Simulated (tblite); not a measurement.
# CH5BFP (SMILES CB(F)P) at GFN2-xTB

Aim: the vertical singlet–triplet gap of CH5BFP at GFN2-xTB, from 2 runs. Input form: a Python script.

The results are computed with tblite 0.8.0.

33 further runs of the same task are left out: 33 set aside as unsound or not needed.

## Step 1: The molecule

CH5BFP has 9 atoms, charge 0, and is taken as a singlet. As SMILES, `CB(F)P`. The shape is that of a GFN2-xTB optimisation. This is one conformer, not always the lowest.

Bond lengths: C1–B2 1.577 Å, B2–F3 1.324 Å, B2–P4 1.908 Å, C1–H5 1.088 Å, C1–H6 1.087 Å, C1–H7 1.090 Å, P4–H8 1.383 Å, P4–H9 1.381 Å. Some angles: C1–B2–F3 118.8°, C1–B2–P4 124.0°, F3–B2–P4 117.1°, B2–C1–H5 112.6°, B2–C1–H6 111.9°, B2–C1–H7 109.9°, B2–P4–H8 97.1°, B2–P4–H9 97.4°, H5–C1–H6 108.7°, H5–C1–H7 106.8°.

## Step 2: Energy and gradient at GFN2-xTB

script.py reads:

```python
import json
import numpy as np
from tblite.interface import Calculator
from tblite.interface import symbols_to_numbers

geometry = """
C      0.214590     1.093260    -0.632700
B      0.478500    -0.367520    -0.101440
F      1.340220    -1.135790    -0.749580
P     -0.284540    -1.074710     1.497400
H     -0.078810     1.779770     0.158170
H      1.082430     1.501530    -1.145200
H     -0.598240     1.083300    -1.358560
H     -0.600310    -2.325010     0.998570
H     -1.553850    -0.554820     1.333350
"""
lines = [l.split() for l in geometry.strip().splitlines()]
symbols = [l[0] for l in lines]
numbers = np.array(symbols_to_numbers(symbols))
positions = np.array([l[1:4] for l in lines], float) / 0.529177210903

xtb = Calculator("GFN2-xTB", numbers, positions, charge=0, uhf=0)
xtb.set("accuracy", 0.1)
xtb.add("spin-polarization", 1.0)
result = xtb.singlepoint()

print(f"E(total): {result.get('energy') * 27.211386:.8f} eV")
eps = np.atleast_2d(result.get("orbital-energies")) * 27.211386
occ = np.atleast_2d(result.get("orbital-occupations"))
filled = occ.sum(axis=0) if eps.shape[0] == 1 else occ[0]
homo = np.nonzero(filled > 0.5)[0].max()
print("  MO   occupation   energy/eV")
for i in range(max(0, homo - 4), min(eps.shape[1], homo + 5)):
    print(f"{i + 1:4d} {filled[i]:10.4f} {eps[0, i]:12.4f}")
mu = result.get("dipole") * 2.541746
print(f"dipole: {np.linalg.norm(mu):.4f} D, components " + " ".join(f"{c:.4f}" for c in mu))
q = result.get("charges")
g = result.get("gradient")
print("atom     charge      dE/dx        dE/dy        dE/dz   (Eh/bohr)")
for i, s in enumerate(symbols):
    print(f"{s:<2}{i + 1:<3} {q[i]:9.4f} {g[i, 0]:12.7f} {g[i, 1]:12.7f} {g[i, 2]:12.7f}")
print(f"gradient norm {np.linalg.norm(g):.6f} Eh/bohr")
out = {k: np.asarray(result.get(k)).tolist() for k in ("energy", "gradient", "charges", "dipole", "orbital-energies", "orbital-occupations")}
out.update(symbols=symbols, positions=(positions * 0.529177210903).tolist())
json.dump(out, open("results.json", "w"))
```

The run is started by

```
$ python script.py
```

The program printed:

```text
------------------------------------------------------------
  cycle        total energy    energy error   density error
------------------------------------------------------------
      1     -13.04520912859  -1.3151308E+01   1.6144219E-01
      2     -13.15606827374  -1.1085915E-01   1.2005071E-01
      3     -13.18617453041  -3.0106257E-02   6.2227599E-02
      4     -13.19372793187  -7.5534015E-03   3.3171291E-02
      5     -13.20097493257  -7.2470007E-03   1.1551367E-02
      6     -13.20136982698  -3.9489441E-04   2.3443224E-03
      7     -13.20140962156  -3.9794574E-05   8.7395780E-04
      8     -13.20141126320  -1.6416439E-06   3.9821458E-04
      9     -13.20141248352  -1.2203216E-06   1.2031213E-04
     10     -13.20141253344  -4.9913330E-08   7.8375338E-05
     11     -13.20141257919  -4.5750886E-08   1.2112611E-05
     12     -13.20141257994  -7.5493922E-10   3.2053174E-06
     13     -13.20141257994  -7.4962259E-13   1.0491243E-06
------------------------------------------------------------

 total:                                   0.006 sec
E(total): -359.22873346 eV
  MO   occupation   energy/eV
   8     1.0000     -13.1115
   9     1.0000     -12.7506
  10     1.0000     -12.5460
  11     1.0000     -11.7938
  12     1.0000     -10.5611
  13     0.0000      -6.7994
  14     0.0000      -5.2538
  15     0.0000      -3.9558
  16     0.0000      -0.8917
dipole: 1.9714 D, components -1.3123 1.0549 -1.0254
atom     charge      dE/dx        dE/dy        dE/dz   (Eh/bohr)
C 1     -0.2042   -0.0002398    0.0000340   -0.0003105
B 2      0.3861    0.0003517    0.0002887   -0.0000709
F 3     -0.2656    0.0000100   -0.0000360    0.0000401
P 4     -0.1979    0.0000455    0.0001999   -0.0000617
H 5      0.0490    0.0000940   -0.0000054   -0.0000363
H 6      0.0563   -0.0002962   -0.0001931    0.0000908
H 7      0.0633    0.0003046    0.0000487    0.0002984
H 8      0.0628   -0.0001244   -0.0003726   -0.0000174
H 9      0.0503   -0.0001454    0.0000357    0.0000676
gradient norm 0.000962 Eh/bohr
```

Wall time 0.19 s (1 thread of Intel Xeon at 2.70GHz, shared host).

## Step 3: The triplet, same level

job.py reads:

```python
import json
import numpy as np
from tblite.interface import Calculator
from tblite.interface import symbols_to_numbers

geometry = """
C      0.214590     1.093260    -0.632700
B      0.478500    -0.367520    -0.101440
F      1.340220    -1.135790    -0.749580
P     -0.284540    -1.074710     1.497400
H     -0.078810     1.779770     0.158170
H      1.082430     1.501530    -1.145200
H     -0.598240     1.083300    -1.358560
H     -0.600310    -2.325010     0.998570
H     -1.553850    -0.554820     1.333350
"""
lines = [l.split() for l in geometry.strip().splitlines()]
symbols = [l[0] for l in lines]
numbers = np.array(symbols_to_numbers(symbols))
positions = np.array([l[1:4] for l in lines], float) / 0.529177210903

calc = Calculator("GFN2-xTB", numbers, positions, charge=0, uhf=2)
calc.set("accuracy", 0.1)
calc.add("spin-polarization", 1.0)
sp = calc.singlepoint()

print(f"Total energy: {sp.get('energy') * 27.211386:.8f} eV")
eps = np.atleast_2d(sp.get("orbital-energies")) * 27.211386
occ = np.atleast_2d(sp.get("orbital-occupations"))
filled = occ.sum(axis=0) if eps.shape[0] == 1 else occ[0]
homo = np.nonzero(filled > 0.5)[0].max()
print(f"HOMO {eps[0, homo]:.4f} eV")
if homo + 1 < eps.shape[1]:
    print(f"LUMO {eps[0, homo + 1]:.4f} eV, gap {eps[0, homo + 1] - eps[0, homo]:.4f} eV")
mu = sp.get("dipole") * 2.541746
print(f"dipole: {np.linalg.norm(mu):.4f} D, components " + " ".join(f"{c:.4f}" for c in mu))
q = sp.get("charges")
g = sp.get("gradient")
print("atom     charge      dE/dx        dE/dy        dE/dz   (Eh/bohr)")
for i, s in enumerate(symbols):
    print(f"{s:<2}{i + 1:<3} {q[i]:9.4f} {g[i, 0]:12.7f} {g[i, 1]:12.7f} {g[i, 2]:12.7f}")
print(f"gradient norm {np.linalg.norm(g):.6f} Eh/bohr")
out = {k: np.asarray(sp.get(k)).tolist() for k in ("energy", "gradient", "charges", "dipole", "orbital-energies", "orbital-occupations")}
out.update(symbols=symbols, positions=(positions * 0.529177210903).tolist())
json.dump(out, open("results.json", "w"))
```

The run is started by

```
$ python job.py
```

The program printed:

```text
------------------------------------------------------------
  cycle        total energy    energy error   density error
------------------------------------------------------------
      1     -12.97983366330  -1.3085932E+01   2.8053749E-01
      2     -13.04769081622  -6.7857153E-02   1.4127540E-01
      3     -13.04874806997  -1.0572537E-03   6.4762496E-02
      4     -13.05450682624  -5.7587563E-03   1.9842314E-02
      5     -13.05681375250  -2.3069263E-03   1.2512594E-02
      6     -13.05704123148  -2.2747898E-04   6.3241642E-03
      7     -13.05714016798  -9.8936496E-05   2.4498830E-03
      8     -13.05714963604  -9.4680600E-06   1.5352820E-03
      9     -13.05716660589  -1.6969852E-05   5.4097571E-04
     10     -13.05716718402  -5.7812451E-07   1.3571735E-04
     11     -13.05716725827  -7.4253812E-08   3.5704378E-05
     12     -13.05716726227  -4.0028496E-09   1.9383474E-05
     13     -13.05716726115   1.1248495E-09   2.9795736E-05
     14     -13.05716726430  -3.1517562E-09   3.4549580E-06
     15     -13.05716726431  -1.1302959E-11   1.1970979E-06
------------------------------------------------------------

 total:                                   0.007 sec
Total energy: -355.30361850 eV
HOMO -6.2364 eV
LUMO -5.8135 eV, gap 0.4229 eV
dipole: 2.3046 D, components -2.0291 0.4740 0.9846
atom     charge      dE/dx        dE/dy        dE/dz   (Eh/bohr)
C 1     -0.1633    0.0119436   -0.0162072   -0.0023669
B 2      0.2549    0.0155682   -0.0136154   -0.0050237
F 3     -0.2884   -0.0316867    0.0293760    0.0128636
P 4     -0.0168   -0.0108913   -0.0107716   -0.0003920
H 5      0.0342   -0.0006260   -0.0017197    0.0005167
H 6      0.0542   -0.0025690    0.0025574   -0.0026578
H 7      0.0381    0.0017206   -0.0033624    0.0026455
H 8      0.0483    0.0071260    0.0148166   -0.0001437
H 9      0.0387    0.0094147   -0.0010736   -0.0054417
gradient norm 0.059716 Eh/bohr
```

Run time: 0.25 s. Hardware: 1 thread of Intel Xeon at 2.70GHz, shared host.

## Step 4: What came out

At GFN2-xTB:

| quantity | value |
| --- | --- |
| singlet: total energy | -13.20141 Eh |
| singlet: dipole moment | 1.97 D |
| singlet: HOMO energy | -10.56 eV |
| singlet: LUMO energy | -6.80 eV |
| singlet: HOMO–LUMO gap | 3.76 eV |
| singlet: largest force on an atom | 0.024 eV/Å |
| triplet: total energy | -13.05717 Eh |
| triplet: dipole moment | 2.30 D |
| triplet: HOMO energy (as the program lists it) | -6.24 eV |
| triplet: LUMO energy (as the program lists it) | -5.81 eV |
| triplet: largest force on an atom | 2.318 eV/Å |
| vertical energy of the triplet above the singlet | 3.925 eV |

**Reading.** At this shape the triplet lies 3.93 eV (379 kJ/mol) above the singlet. Mulliken charges (triplet) run from -0.29 on F3 to +0.25 on B2.
